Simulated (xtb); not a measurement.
**C2H5FSSi (SMILES C[SiH]1SC1F), step by step**

Aim: an optimisation with harmonic vibrations (singlet C2H5FSSi, GFN2-xTB), then an optimisation with harmonic vibrations (singlet C2H4FSSi−, GFN2-xTB), then an optimisation with harmonic vibrations (singlet C2H4FSSi−, GFN2-xTB), then an optimisation with harmonic vibrations (singlet C2H4FSSi−, GFN2-xTB) of C2H5FSSi and its partners. 

Program for the calculation: xtb 6.7.1.

### 1 The structure to begin with

C2H5FSSi has 10 atoms, charge 0, and is taken as a singlet. SMILES: `C[SiH]1SC1F`. The coordinates come from a GFN2-xTB relaxation. The run starts from this shape.

Bond lengths: C1–Si2 1.885 Å, Si2–S3 2.141 Å, Si2–C4 1.888 Å, S3–C4 1.853 Å, C4–F5 1.362 Å, C1–H6 1.086 Å, C1–H7 1.088 Å, C1–H8 1.086 Å, Si2–H9 1.450 Å, C4–H10 1.084 Å. Some angles: C1–Si2–S3 118.0°, C1–Si2–C4 117.1°, S3–Si2–C4 54.3°, Si2–S3–C4 55.8°, Si2–C4–S3 69.8°, Si2–C4–F5 119.3°, S3–C4–F5 114.6°, C1–Si2–H9 121.1°, S3–Si2–H9 113.8°, C4–Si2–H9 114.7°.

### 2 An optimisation with harmonic vibrations at GFN2-xTB (ALPB acetonitrile) (run 1)

coord

```
$coord
     -2.242141149607     -1.836511436956      0.840984817242  c
      1.115883276592     -0.687255597004      0.537400315321  si
      2.569101563690     -0.036603995034     -3.181920848645  s
      1.611690719910      2.506646115271     -0.972131810291  c
     -0.431953597567      3.873730685609     -1.731291486337  f
     -2.357017600723     -3.862675787780      0.531920109560  h
     -3.446973834885     -0.911396012646     -0.544808041730  h
     -2.995499366451     -1.441048450856      2.708771221561  h
      3.028777443505     -1.401288613194      2.364330840826  h
      3.148151442798      3.796403092589     -0.553255117507  h
$end
```

On the command line:

```bash
$ xtb coord --alpb acetonitrile --ohess --gfn 2 > out.txt
```

Output:

```text
[...]
      * Solvation model:               ALPB
        Solvent                        acetonitrile
[...]
        Solvent mass                       4.1050E+01 g/mol
[...]
          :  # basis functions                  37          :
[...]
          :  # electrons                        30          :
[...]
          :  Hamiltonian                  GFN2-xTB          :
[...]
          :  net charge                          0          :
          :  unpaired electrons                  0          :
[...]
         ::                     SUMMARY                     ::
         :::::::::::::::::::::::::::::::::::::::::::::::::::::
         :: total energy             -16.520796429101 Eh    ::
         :: total w/o Gsasa/hb       -16.516573949584 Eh    ::
         :: gradient norm              0.000249720194 Eh/a0 ::
         :: HOMO-LUMO gap              3.749504310197 eV    ::
         ::.................................................::
         :: SCC energy               -16.647418560093 Eh    ::
         :: -> isotropic ES            0.044859016080 Eh    ::
         :: -> anisotropic ES         -0.004493384585 Eh    ::
         :: -> anisotropic XC          0.000410402843 Eh    ::
         :: -> dispersion             -0.006076287666 Eh    ::
         :: -> Gsolv                  -0.011065443900 Eh    ::
         ::    -> Gelec               -0.006842964383 Eh    ::
         ::    -> Gsasa               -0.008960861282 Eh    ::
         ::    -> Ghb                 -0.000460272986 Eh    ::
         ::    -> Gshift               0.005198654751 Eh    ::
[...]
          | TOTAL ENERGY              -16.520796429807 Eh   |
          | TOTAL ENTHALPY            -16.448693301382 Eh   |
          | TOTAL FREE ENERGY         -16.488031793602 Eh   |
          | GRADIENT NORM               0.000249890235 Eh/α |
[...]
```

Standard error:

```text
normal termination of xtb
```

It took 0.33 s on 1 thread of Intel Xeon 6975P-C (Granite Rapids), shared host.

### 3 C2H4FSSi−: an optimisation with harmonic vibrations at GFN2-xTB (ALPB acetonitrile) (run 2)

Edit coord of step 2 so:

```diff
@@ -7,3 +7,2 @@
      -2.357017600723     -3.862675787780      0.531920109560  h
-     -3.446973834885     -0.911396012646     -0.544808041730  h
      -2.995499366451     -1.441048450856      2.708771221561  h
```

On the command line:

```bash
$ xtb coord --alpb acetonitrile --ohess --chrg -1 | tee xtb.out
```

Output:

```text
[...]
      * Solvation model:               ALPB
        Solvent                        acetonitrile
[...]
        Solvent mass                       4.1050E+01 g/mol
[...]
          :  # basis functions                  36          :
[...]
          :  # electrons                        30          :
[...]
          :  Hamiltonian                  GFN2-xTB          :
[...]
          :  net charge                         -1          :
          :  unpaired electrons                  0          :
[...]
         ::                     SUMMARY                     ::
         :::::::::::::::::::::::::::::::::::::::::::::::::::::
         :: total energy             -16.256628298664 Eh    ::
         :: total w/o Gsasa/hb       -16.252450932075 Eh    ::
         :: gradient norm              0.000628268504 Eh/a0 ::
         :: HOMO-LUMO gap              3.119662698093 eV    ::
         ::.................................................::
         :: SCC energy               -16.367801106364 Eh    ::
         :: -> isotropic ES            0.147257998520 Eh    ::
         :: -> anisotropic ES         -0.005526297609 Eh    ::
         :: -> anisotropic XC         -0.018898427649 Eh    ::
         :: -> dispersion             -0.006824620517 Eh    ::
         :: -> Gsolv                  -0.079735262342 Eh    ::
         ::    -> Gelec               -0.075557895753 Eh    ::
         ::    -> Gsasa               -0.009082085402 Eh    ::
         ::    -> Ghb                 -0.000293935938 Eh    ::
         ::    -> Gshift               0.005198654751 Eh    ::
[...]
          | TOTAL ENERGY              -16.256628297750 Eh   |
          | TOTAL ENTHALPY            -16.198522267367 Eh   |
          | TOTAL FREE ENERGY         -16.236827982581 Eh   |
          | GRADIENT NORM               0.000628181785 Eh/α |
[...]
```

Standard error:

```text
normal termination of xtb
```

It also wrote vibspectrum:

```text
$vibrational spectrum
#  mode     symmetry     wave number   IR intensity    selection rules
#                         cm**(-1)      (km*mol⁻¹)        IR
     1                      -0.00         0.00000          -
     2                      -0.00         0.00000          -
     3                      -0.00         0.00000          -
     4                       0.00         0.00000          -
     5                       0.00         0.00000          -
     6                       0.00         0.00000          -
     7        a            125.95         1.53515         YES
     8        a            158.25         3.50101         YES
     9        a            190.11        10.67272         YES
    10        a            288.07        20.84254         YES
    11        a            328.85        61.98175         YES
    12        a            385.01        79.96946         YES
    13        a            601.89        24.74087         YES
    14        a            627.50        54.79137         YES
    15        a            700.97        12.82189         YES
    16        a            762.64       109.78902         YES
    17        a            801.89       164.03715         YES
    18        a            896.72        70.40699         YES
    19        a            951.51       108.14363         YES
    20        a            996.02       201.63101         YES
    21        a           1042.51        46.48879         YES
    22        a           1275.67        63.80113         YES
    23        a           1468.41         4.44470         YES
    24        a           1938.17       568.30555         YES
    25        a           2870.96       323.85909         YES
    26        a           2876.46       201.59010         YES
    27        a           2888.94        68.94698         YES
$end
```

Run time: 0.28 s. Hardware: 1 thread of Intel Xeon 6975P-C (Granite Rapids), shared host.

### 4 C2H4FSSi−: an optimisation with harmonic vibrations at GFN2-xTB (ALPB acetonitrile) (run 3)

struc.tmol

```
$coord
     -2.242141149607     -1.836511436956      0.840984817242  c
      1.115883276592     -0.687255597004      0.537400315321  si
      2.569101563690     -0.036603995034     -3.181920848645  s
      1.611690719910      2.506646115271     -0.972131810291  c
     -0.431953597567      3.873730685609     -1.731291486337  f
     -2.357017600723     -3.862675787780      0.531920109560  h
     -3.446973834885     -0.911396012646     -0.544808041730  h
     -2.995499366451     -1.441048450856      2.708771221561  h
      3.028777443505     -1.401288613194      2.364330840826  h
$end
```

On the command line:

```bash
$ xtb struc.tmol --ohess -c -1 --alpb acetonitrile > out.txt
```

Output:

```text
[...]
      * Solvation model:               ALPB
        Solvent                        acetonitrile
[...]
        Solvent mass                       4.1050E+01 g/mol
[...]
          :  # basis functions                  36          :
[...]
          :  # electrons                        30          :
[...]
          :  Hamiltonian                  GFN2-xTB          :
[...]
          :  net charge                         -1          :
          :  unpaired electrons                  0          :
[...]
         ::                     SUMMARY                     ::
         :::::::::::::::::::::::::::::::::::::::::::::::::::::
         :: total energy             -16.257266330176 Eh    ::
         :: total w/o Gsasa/hb       -16.252329138844 Eh    ::
         :: gradient norm              0.000321197424 Eh/a0 ::
         :: HOMO-LUMO gap              3.200551819893 eV    ::
         ::.................................................::
         :: SCC energy               -16.358676945533 Eh    ::
         :: -> isotropic ES            0.153155465953 Eh    ::
         :: -> anisotropic ES         -0.004517055261 Eh    ::
         :: -> anisotropic XC         -0.000329134971 Eh    ::
         :: -> dispersion             -0.006712084473 Eh    ::
         :: -> Gsolv                  -0.084179528299 Eh    ::
         ::    -> Gelec               -0.079242336968 Eh    ::
         ::    -> Gsasa               -0.009620936124 Eh    ::
         ::    -> Ghb                 -0.000514909959 Eh    ::
         ::    -> Gshift               0.005198654751 Eh    ::
[...]
          | TOTAL ENERGY              -16.257266329416 Eh   |
          | TOTAL ENTHALPY            -16.197876275433 Eh   |
          | TOTAL FREE ENERGY         -16.237402021395 Eh   |
          | GRADIENT NORM               0.000321038370 Eh/α |
[...]
```

Standard error:

```text
normal termination of xtb
```

It also wrote vibspectrum:

```text
$vibrational spectrum
#  mode     symmetry     wave number   IR intensity    selection rules
#                         cm**(-1)      (km*mol⁻¹)        IR
     1                      -0.00         0.00000          -
     2                      -0.00         0.00000          -
     3                      -0.00         0.00000          -
     4                      -0.00         0.00000          -
     5                       0.00         0.00000          -
     6                       0.00         0.00000          -
     7        a             81.42         2.11391         YES
     8        a            105.88         0.37100         YES
     9        a            155.04         9.28902         YES
    10        a            271.44         5.39713         YES
    11        a            342.74        23.80744         YES
    12        a            429.24        35.10496         YES
    13        a            488.96         7.94688         YES
    14        a            551.46       137.02799         YES
    15        a            639.60       120.93638         YES
    16        a            681.02        26.74114         YES
    17        a            720.05       282.24884         YES
    18        a            817.21        40.60423         YES
    19        a            837.74       106.40555         YES
    20        a            898.39       102.19697         YES
    21        a           1359.24         1.26679         YES
    22        a           1493.62         0.44967         YES
    23        a           1497.22         0.25290         YES
    24        a           2131.36       661.65300         YES
    25        a           3005.62        44.50461         YES
    26        a           3018.65        57.27918         YES
    27        a           3024.93        42.51211         YES
$end
```

Wall time 0.27 s (1 thread of Intel Xeon 6975P-C (Granite Rapids), shared host).

### 5 C2H4FSSi−: an optimisation with harmonic vibrations at GFN2-xTB (ALPB acetonitrile) (run 4)

mol.coord

```
$coord
     -2.242141149607     -1.836511436956      0.840984817242  c
      1.115883276592     -0.687255597004      0.537400315321  si
      2.569101563690     -0.036603995034     -3.181920848645  s
      1.611690719910      2.506646115271     -0.972131810291  c
     -0.431953597567      3.873730685609     -1.731291486337  f
     -2.357017600723     -3.862675787780      0.531920109560  h
     -3.446973834885     -0.911396012646     -0.544808041730  h
     -2.995499366451     -1.441048450856      2.708771221561  h
      3.148151442798      3.796403092589     -0.553255117507  h
$end
```

On the command line:

```bash
$ xtb mol.coord --alpb acetonitrile -c -1 --ohess > run.log 2> xtb.err
```

Output:

```text
[...]
      * Solvation model:               ALPB
        Solvent                        acetonitrile
[...]
        Solvent mass                       4.1050E+01 g/mol
[...]
          :  # basis functions                  36          :
[...]
          :  # electrons                        30          :
[...]
          :  Hamiltonian                  GFN2-xTB          :
[...]
          :  net charge                         -1          :
          :  unpaired electrons                  0          :
[...]
         ::                     SUMMARY                     ::
         :::::::::::::::::::::::::::::::::::::::::::::::::::::
         :: total energy             -16.270137152536 Eh    ::
         :: total w/o Gsasa/hb       -16.267724118576 Eh    ::
         :: gradient norm              0.000296496749 Eh/a0 ::
         :: HOMO-LUMO gap              3.085938733960 eV    ::
         ::.................................................::
         :: SCC energy               -16.371911914331 Eh    ::
         :: -> isotropic ES            0.149732975713 Eh    ::
         :: -> anisotropic ES         -0.019855666118 Eh    ::
         :: -> anisotropic XC         -0.005022507600 Eh    ::
         :: -> dispersion             -0.007212029337 Eh    ::
         :: -> Gsolv                  -0.082715603740 Eh    ::
         ::    -> Gelec               -0.080302569781 Eh    ::
         ::    -> Gsasa               -0.007465132611 Eh    ::
         ::    -> Ghb                 -0.000146556100 Eh    ::
         ::    -> Gshift               0.005198654751 Eh    ::
[...]
          | TOTAL ENERGY              -16.270137153911 Eh   |
          | TOTAL ENTHALPY            -16.207345777201 Eh   |
          | TOTAL FREE ENERGY         -16.246553500931 Eh   |
          | GRADIENT NORM               0.000296493297 Eh/α |
[...]
```

Standard error:

```text
normal termination of xtb
```

Run time: 0.25 s. Hardware: 1 thread of Intel Xeon 6975P-C (Granite Rapids), shared host.

### 6 Summary of results

| quantity | value |
| --- | --- |
| run 1, GFN2-xTB: total energy at the end | -16.52080 Eh |
| run 1, GFN2-xTB: dipole moment | 5.55 D |
| run 1, GFN2-xTB: HOMO energy | -10.29 eV |
| run 1, GFN2-xTB: LUMO energy | -6.54 eV |
| run 1, GFN2-xTB: HOMO–LUMO gap | 3.75 eV |
| run 1, GFN2-xTB: dispersion energy | -15.95 kJ/mol |
| run 1, GFN2-xTB: solvent term in the energy | -29.1 kJ/mol |
| run 1, GFN2-xTB: mean polarisability (D4 model) | 69.9 bohr³ |
| run 1, GFN2-xTB: lowest harmonic wavenumber | 100 cm⁻¹ |
| run 1, GFN2-xTB: highest harmonic wavenumber | 3035 cm⁻¹ |
| run 1, GFN2-xTB: zero-point energy | 168.4 kJ/mol |
| C2H4FSSi−, run 2: total energy at the end | -16.25663 Eh |
| C2H4FSSi−, run 2: HOMO energy | -7.84 eV |
| C2H4FSSi−, run 2: LUMO energy | -4.72 eV |
| C2H4FSSi−, run 2: HOMO–LUMO gap | 3.12 eV |
| C2H4FSSi−, run 2: dispersion energy | -17.92 kJ/mol |
| C2H4FSSi−, run 2: solvent term in the energy | -209.3 kJ/mol |
| C2H4FSSi−, run 2: mean polarisability (D4 model) | 75.0 bohr³ |
| C2H4FSSi−, run 2: lowest harmonic wavenumber | 126 cm⁻¹ |
| C2H4FSSi−, run 2: highest harmonic wavenumber | 2889 cm⁻¹ |
| C2H4FSSi−, run 2: zero-point energy | 132.6 kJ/mol |
| C2H4FSSi−, run 3: total energy at the end | -16.25727 Eh |
| C2H4FSSi−, run 3: HOMO energy | -7.84 eV |
| C2H4FSSi−, run 3: LUMO energy | -4.64 eV |
| C2H4FSSi−, run 3: HOMO–LUMO gap | 3.20 eV |
| C2H4FSSi−, run 3: dispersion energy | -17.62 kJ/mol |

All 24 modes (run 1, GFN2-xTB) are real, so the shape is a minimum at this level. Mulliken charges (run 1, GFN2-xTB) run from -0.39 on S3 to +0.50 on Si2. All 21 modes (C2H4FSSi−, run 2) are real, so the shape is a minimum at this level. All 21 modes (C2H4FSSi−, run 3) are real, so the shape is a minimum at this level. Mulliken charges (C2H4FSSi−, run 3) run from -0.65 on S3 to +0.46 on Si2. All 21 modes (C2H4FSSi−, run 4) are real, so the shape is a minimum at this level.
